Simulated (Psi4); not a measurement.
**ICl (SMILES ClI) at M06-L/def2-TZVP (core potential)**

Aim: the vertical singlet–triplet gap of ICl at M06-L/def2-TZVP (core potential), from 2 runs. 

The results are computed with Psi4 1.11.

4 further runs of the same task are left out: 4 that didn't finish.

## Step 1: The molecule

ICl: 2 atoms, total charge 0, spin state singlet. SMILES: `ClI`. The shape is that of a PBE0-D4/def2-TZVP optimisation.

Bond lengths: Cl1–I2 2.312 Å.

## Step 2: Energy and gradient at M06-L/def2-TZVP (core potential)

The input, job.inp:

```
memory 2.2 GB

molecule geom {
  0 1
  Cl     0.000000     0.000000    -0.002580
  I      0.000000     0.000000     2.309100
  units angstrom
  symmetry c1
}

set basis def2-TZVP
set puream true
set e_convergence 1e-09
set d_convergence 1e-08
set scf_type pk
set dft_radial_points 99
set dft_spherical_points 590

energy_value, wavefunction = gradient("m06-l", return_wfn=True)
```

Command:

```sh
$ psi4 -i job.inp -o job.out -n 1
```

job.out:

```text
[...]
    !!!  WARNING: ECP capability is in beta. Please check occupations closely.  !!!
[...]
  Running in c1 symmetry.
[...]
  Nuclear repulsion =   97.288688112000813
[...]
  Multiplicity = 1
[...]
  Nalpha       = 21
  Nbeta        = 21
[...]
    Number of basis functions: 87
[...]
   @RKS iter   1:  -757.84293711017460   -1.99106e+00   9.34840e-03 ADIIS/DIIS
[...]
   @RKS iter  11:  -758.08165129897691   -5.11591e-12   4.90513e-09 DIIS
[...]
    Orbital Energies [Eh]
    ---------------------
    Doubly Occupied:
       1A   -101.197329     2A     -9.426011     3A     -7.136054
       4A     -7.124262     5A     -7.124262     6A     -6.799619
       7A     -4.843521     8A     -4.821342     9A     -4.821342
      10A     -1.913522    11A     -1.908318    12A     -1.908318
      13A     -1.890983    14A     -1.890982    15A     -0.817705
      16A     -0.650475    17A     -0.398822    18A     -0.333246
      19A     -0.333246    20A     -0.243212    21A     -0.243212
[...]
  @RKS Final Energy:  -758.08165129897691
   => Energetics <=
    Nuclear Repulsion Energy =             97.2886881120008127
    One-Electron Energy =               -1346.9270859644448137
    Two-Electron Energy =                 542.2243668307704638
    DFT Exchange-Correlation Energy =     -50.6676202773033140
    Empirical Dispersion Energy =           0.0000000000000000
    VV10 Nonlocal Energy =                  0.0000000000000000
    Total Energy =                       -758.0816512989769080
[...]
 Multipole Moments:
 ------------------------------------------------------------------------------------
     Multipole            Electronic (a.u.)      Nuclear  (a.u.)        Total (a.u.)
 ------------------------------------------------------------------------------------
 L = 1.  Multiply by 2.5417464519 to convert [e a0] to [Debye]
 Dipole X            :          0.0000005            0.0000000            0.0000005
 Dipole Y            :         -0.0000002            0.0000000           -0.0000002
 Dipole Z            :         35.1411484          -34.6282319            0.5129165
 Magnitude           :                                                    0.5129165
[...]
  -Total Gradient:
     Atom            X                  Y                   Z
    ------   -----------------  -----------------  -----------------
       1       -0.000000005007     0.000000001859     0.002794822390
       2        0.000000005001    -0.000000001856    -0.002661824432
[...]
```

Wall time 9 s (1 thread of AMD EPYC 9R45 (Zen 5), shared host); peak memory 0.85 GiB.

## Step 3: The triplet: the energy at UM06-L/def2-TZVP (core potential)

The input, input.inp:

```
memory 2.2 GB

molecule m {
  0 3
  Cl     0.00000000     0.00000000    -0.00487549
  I      0.00000000     0.00000000     4.36356659
  units bohr
  symmetry c1
}

set globals {
  basis                def2-TZVP
  reference            uks
  puream               true
  e_convergence        1e-09
  d_convergence        1e-08
  scf_type             pk
  dft_radial_points    99
  dft_spherical_points 590
  maxiter              100
}

e_tot, wfn = energy("m06-l", return_wfn=True)
oeprop(wfn, "DIPOLE", "WIBERG_LOWDIN_INDICES", "QUADRUPOLE")
```

Command:

```sh
$ psi4 input.inp input.out -n 1
```

input.out:

```text
[...]
    !!!  WARNING: ECP capability is in beta. Please check occupations closely.  !!!
[...]
  Running in c1 symmetry.
[...]
  Nuclear repulsion =   97.288688327990840
[...]
  Multiplicity = 3
[...]
  Nalpha       = 22
  Nbeta        = 20
[...]
    Number of basis functions: 87
[...]
   @UKS iter   1:  -757.66099641553797   -1.80914e+00   1.02719e-02 DIIS/ADIIS
[...]
   @UKS iter  75:  -758.00175333016443   -4.66116e-12   2.27642e-09 DIIS
[...]
   @S^2 Observed:                2.005506328E+00
[...]
    Orbital Energies [Eh]
    ---------------------
    Alpha Occupied:
       1A   -101.176427     2A     -9.406386     3A     -7.113998
       4A     -7.112062     5A     -7.105120     6A     -6.805575
       7A     -4.840708     8A     -4.837935     9A     -4.826192
      10A     -1.917524    11A     -1.917119    12A     -1.907552
      13A     -1.905515    14A     -1.902382    15A     -0.819094
      16A     -0.675013    17A     -0.398614    18A     -0.355125
      19A     -0.334303    20A     -0.281181    21A     -0.253754
      22A     -0.166872
    Alpha Virtual:
      23A      0.141012    24A      0.141933    25A      0.154508
[...]
  @UKS Final Energy:  -758.00175333016443
   => Energetics <=
    Nuclear Repulsion Energy =             97.2886883279908403
    One-Electron Energy =               -1347.0029479971753972
    Two-Electron Energy =                 542.4032646268041162
    DFT Exchange-Correlation Energy =     -50.6907582877841278
    Empirical Dispersion Energy =           0.0000000000000000
    VV10 Nonlocal Energy =                  0.0000000000000000
    Total Energy =                       -758.0017533301644335
[...]
 Multipole Moments:
 ------------------------------------------------------------------------------------
     Multipole            Electronic (a.u.)      Nuclear  (a.u.)        Total (a.u.)
 ------------------------------------------------------------------------------------
 L = 1.  Multiply by 2.5417464519 to convert [e a0] to [Debye]
 Dipole X            :          0.0000000            0.0000000            0.0000000
 Dipole Y            :          0.0000000            0.0000000            0.0000000
 Dipole Z            :         35.1792455          -34.6282318            0.5510137
 Magnitude           :                                                    0.5510137
 L = 2.  Multiply by 1.3450342976 to convert [e a0^2] to [Debye ang]
 Quadrupole XX       :        -28.6038157            0.0000000          -28.6038157
 Quadrupole XY       :         -1.1398957            0.0000000           -1.1398957
[...]
```

It took 42 s on 1 thread of AMD EPYC 9R45 (Zen 5), shared host; peak memory 0.85 GiB.

## Step 4: Outcome

At M06-L/def2-TZVP (core potential):

```
                                        quantity          value
                           singlet: total energy  -758.08165 Eh
                          singlet: dipole moment         1.30 D
                            singlet: HOMO energy       -6.62 eV
                            singlet: LUMO energy       -3.94 eV
                          singlet: HOMO–LUMO gap        2.68 eV
               singlet: largest force on an atom     0.144 eV/Å
                           triplet: total energy  -758.00175 Eh
                          triplet: dipole moment         1.40 D
     triplet: HOMO energy (highest over α and β)       -4.54 eV
                                   triplet: ⟨S²⟩          2.006
vertical energy of the triplet above the singlet       2.174 eV
```

**Reading.** At this shape the triplet lies 2.17 eV (210 kJ/mol) above the singlet.
